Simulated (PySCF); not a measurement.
# Ways to converge the SCF of CaS

The same problem is solved with other solver options, one edit a run.

The runs use PySCF 2.14.0; each script names its method and basis.

3 further runs of the same task are left out: 3 that didn't finish.

## Step 1: Where the work starts

CaS: 2 atoms, charge 0, spin multiplicity 1.

Bond lengths: Ca1–S2 2.275 Å.

## Step 2: Base script

Input file input.py:

```python
from pyscf import gto, scf
from pyscf.prop.polarizability import rhf as pol

mol = gto.M(
    atom='Ca 0 0 0; S 0 0 2.275',
    basis='minao',
    charge=0,
    spin=0,
    verbose=3,
)
mf = scf.RHF(mol)
mf.kernel()
print('polarizability (a.u.)')
print(pol.Polarizability(mf).polarizability().round(4))
mf.dip_moment()
print('orbital energies (hartree):', mf.mo_energy[..., max(0, mol.nelec[1]-3):mol.nelec[0]+3].round(4))
```

Command:

```
$ python input.py
```

Its log is not repeated here.

It gives: E(SCF) = -1074.157644 Eh, μ = 8.35 D, α(xx, yy, zz) = 10.0, 10.0, 105.6 bohr³.

The bond length is a typed value, not an optimised one.

## Step 3: Smearing width 0.2 hartree

Run 1 changes smearing width: none → 0.2 hartree; step after the SCF: polarizability → none.

Input file input.py:

```python
from pyscf import gto, scf

mol = gto.M(
    atom='Ca 0 0 0; S 0 0 2.275',
    basis='minao',
    charge=0,
    spin=0,
    verbose=3,
)
mf = scf.RHF(mol)
mf = scf.addons.smearing_(mf, sigma=0.2, method='fermi')
mf.kernel()
mf.dip_moment()
print('orbital energies (hartree):', mf.mo_energy[..., max(0, mol.nelec[1]-3):mol.nelec[0]+3].round(4))
```

Command:

```
$ python input.py
```

The log of the run:

```text
converged SCF energy = -1073.88516727203
Dipole moment(X, Y, Z, Debye):  0.00000, -0.00000, -6.09977
orbital energies (hartree): [-0.2609 -0.2426 -0.2426 -0.1092]
```

Wall time 0.73 s (1 thread, shared host).

The smearing width (0.2 hartree) was meant as a poor choice, so the numbers below may not describe CaS as the base run means it. Result: E(SCF) = -1073.885167 Eh, μ = 6.10 D.

The energy is that at the smeared occupations, without the entropy term.

## Step 4: Convergence threshold 1e-13 hartree

Run 2 changes convergence threshold: default → 1e-13 hartree.

Edit input.py of step 2 so:

```diff
@@ -11,2 +11,3 @@
 mf = scf.RHF(mol)
+mf.conv_tol = 1e-13
 mf.kernel()
```

Command:

```
$ python input.py
```

The log of the run:

```text
converged SCF energy = -1074.15764360135
polarizability (a.u.)
[[ 10.0274  -0.      -0.    ]
 [ -0.      10.0274  -0.    ]
 [ -0.      -0.     105.5817]]
Dipole moment(X, Y, Z, Debye): -0.00000, -0.00000, -8.34573
orbital energies (hartree): [-0.2692 -0.2692 -0.2168  0.033 ]
```

It took 0.76 s on 1 thread, shared host.

This run: E(SCF) = -1074.157644 Eh (no change), μ = 8.35 D, α(xx, yy, zz) = 10.0, 10.0, 105.6 bohr³.

## Step 5: Smearing width 0.05 hartree

Run 3 changes smearing width: none → 0.05 hartree; step after the SCF: polarizability → none.

Input file input.py:

```python
from pyscf import gto, scf

mol = gto.M(
    atom='Ca 0 0 0; S 0 0 2.275',
    basis='minao',
    charge=0,
    spin=0,
    verbose=3,
)
mf = scf.RHF(mol)
mf = scf.addons.smearing_(mf, sigma=0.05, method='fermi')
mf.kernel()
mf.dip_moment()
print('orbital energies (hartree):', mf.mo_energy[..., max(0, mol.nelec[1]-3):mol.nelec[0]+3].round(4))
```

Command:

```
$ python input.py
```

The log of the run:

```text
converged SCF energy = -1074.08265358858
Dipole moment(X, Y, Z, Debye):  0.00000, -0.00000, -8.70369
orbital energies (hartree): [-0.2505 -0.2505 -0.2071  0.0029]
```

It took 0.76 s on 1 thread, shared host.

Outcome: E(SCF) = -1074.082654 Eh (+2.0406 eV from the base), μ = 8.70 D.

The energy is that at the smeared occupations, without the entropy term.

## Step 6: DIIS space 12

Run 4 changes DIIS space: default → 12.

Edit input.py of step 2 so:

```diff
@@ -11,2 +11,3 @@
 mf = scf.RHF(mol)
+mf.diis_space = 12
 mf.kernel()
```

Command:

```
$ python input.py
```

The log of the run:

```text
converged SCF energy = -1074.15764360135
polarizability (a.u.)
[[ 10.0274   0.      -0.    ]
 [  0.      10.0274  -0.    ]
 [ -0.      -0.     105.5817]]
Dipole moment(X, Y, Z, Debye): -0.00000, -0.00000, -8.34573
orbital energies (hartree): [-0.2692 -0.2692 -0.2168  0.033 ]
```

Run time: 0.77 s. Hardware: 1 thread, shared host.

Result: E(SCF) = -1074.157644 Eh (no change), μ = 8.35 D, α(xx, yy, zz) = 10.0, 10.0, 105.6 bohr³.

## Step 7: Second-order solver on

Run 5 changes second-order solver: off → on.

Edit input.py of step 2 so:

```diff
@@ -11,2 +11,3 @@
 mf = scf.RHF(mol)
+mf = mf.newton()
 mf.kernel()
```

Command:

```
$ python input.py
```

The log of the run:

```text
converged SCF energy = -1074.15764360134
polarizability (a.u.)
[[ 10.0273  -0.       0.    ]
 [ -0.      10.0273  -0.    ]
 [  0.      -0.     105.5817]]
Dipole moment(X, Y, Z, Debye):  0.00000, -0.00000, -8.34570
orbital energies (hartree): [-0.2692 -0.2692 -0.2168  0.033 ]
```

Wall time 0.82 s (1 thread, shared host).

Outcome: E(SCF) = -1074.157644 Eh (no change), μ = 8.35 D, α(xx, yy, zz) = 10.0, 10.0, 105.6 bohr³.

## Step 8: Comparison

| run | E(SCF) (hartree) | from base (eV) | gap (eV) | SCF dipole (D) | after the SCF |
| --- | --- | --- | --- | --- | --- |
| base | -1074.157644 | 0 | 6.80 | 8.35 | mean α 41.9 bohr³ |
| smearing width 0.2 hartree (poor choice) | -1073.885167 | not comparable | n/a | 6.10 | n/a |
| convergence threshold 1e-13 hartree | -1074.157644 | 0.0000 | 6.80 | 8.35 | mean α 41.9 bohr³ |
| smearing width 0.05 hartree | -1074.082654 | +2.0406 | n/a | 8.70 | n/a |
| DIIS space 12 | -1074.157644 | 0.0000 | 6.80 | 8.35 | mean α 41.9 bohr³ |
| second-order solver on | -1074.157644 | 0.0000 | 6.80 | 8.35 | mean α 41.9 bohr³ |

Wall time on 1 thread, shared host, start-up included: base 0.79 s; smearing width 0.2 hartree (poor choice) 0.73 s; convergence threshold 1e-13 hartree 0.76 s; smearing width 0.05 hartree 0.76 s; DIIS space 12 0.77 s; second-order solver on 0.82 s.

**Reading.** No change of the SCF energy comes from convergence threshold 1e-13 hartree or DIIS space 12 or second-order solver on. Rows marked «poor choice» come from settings spoiled on purpose.
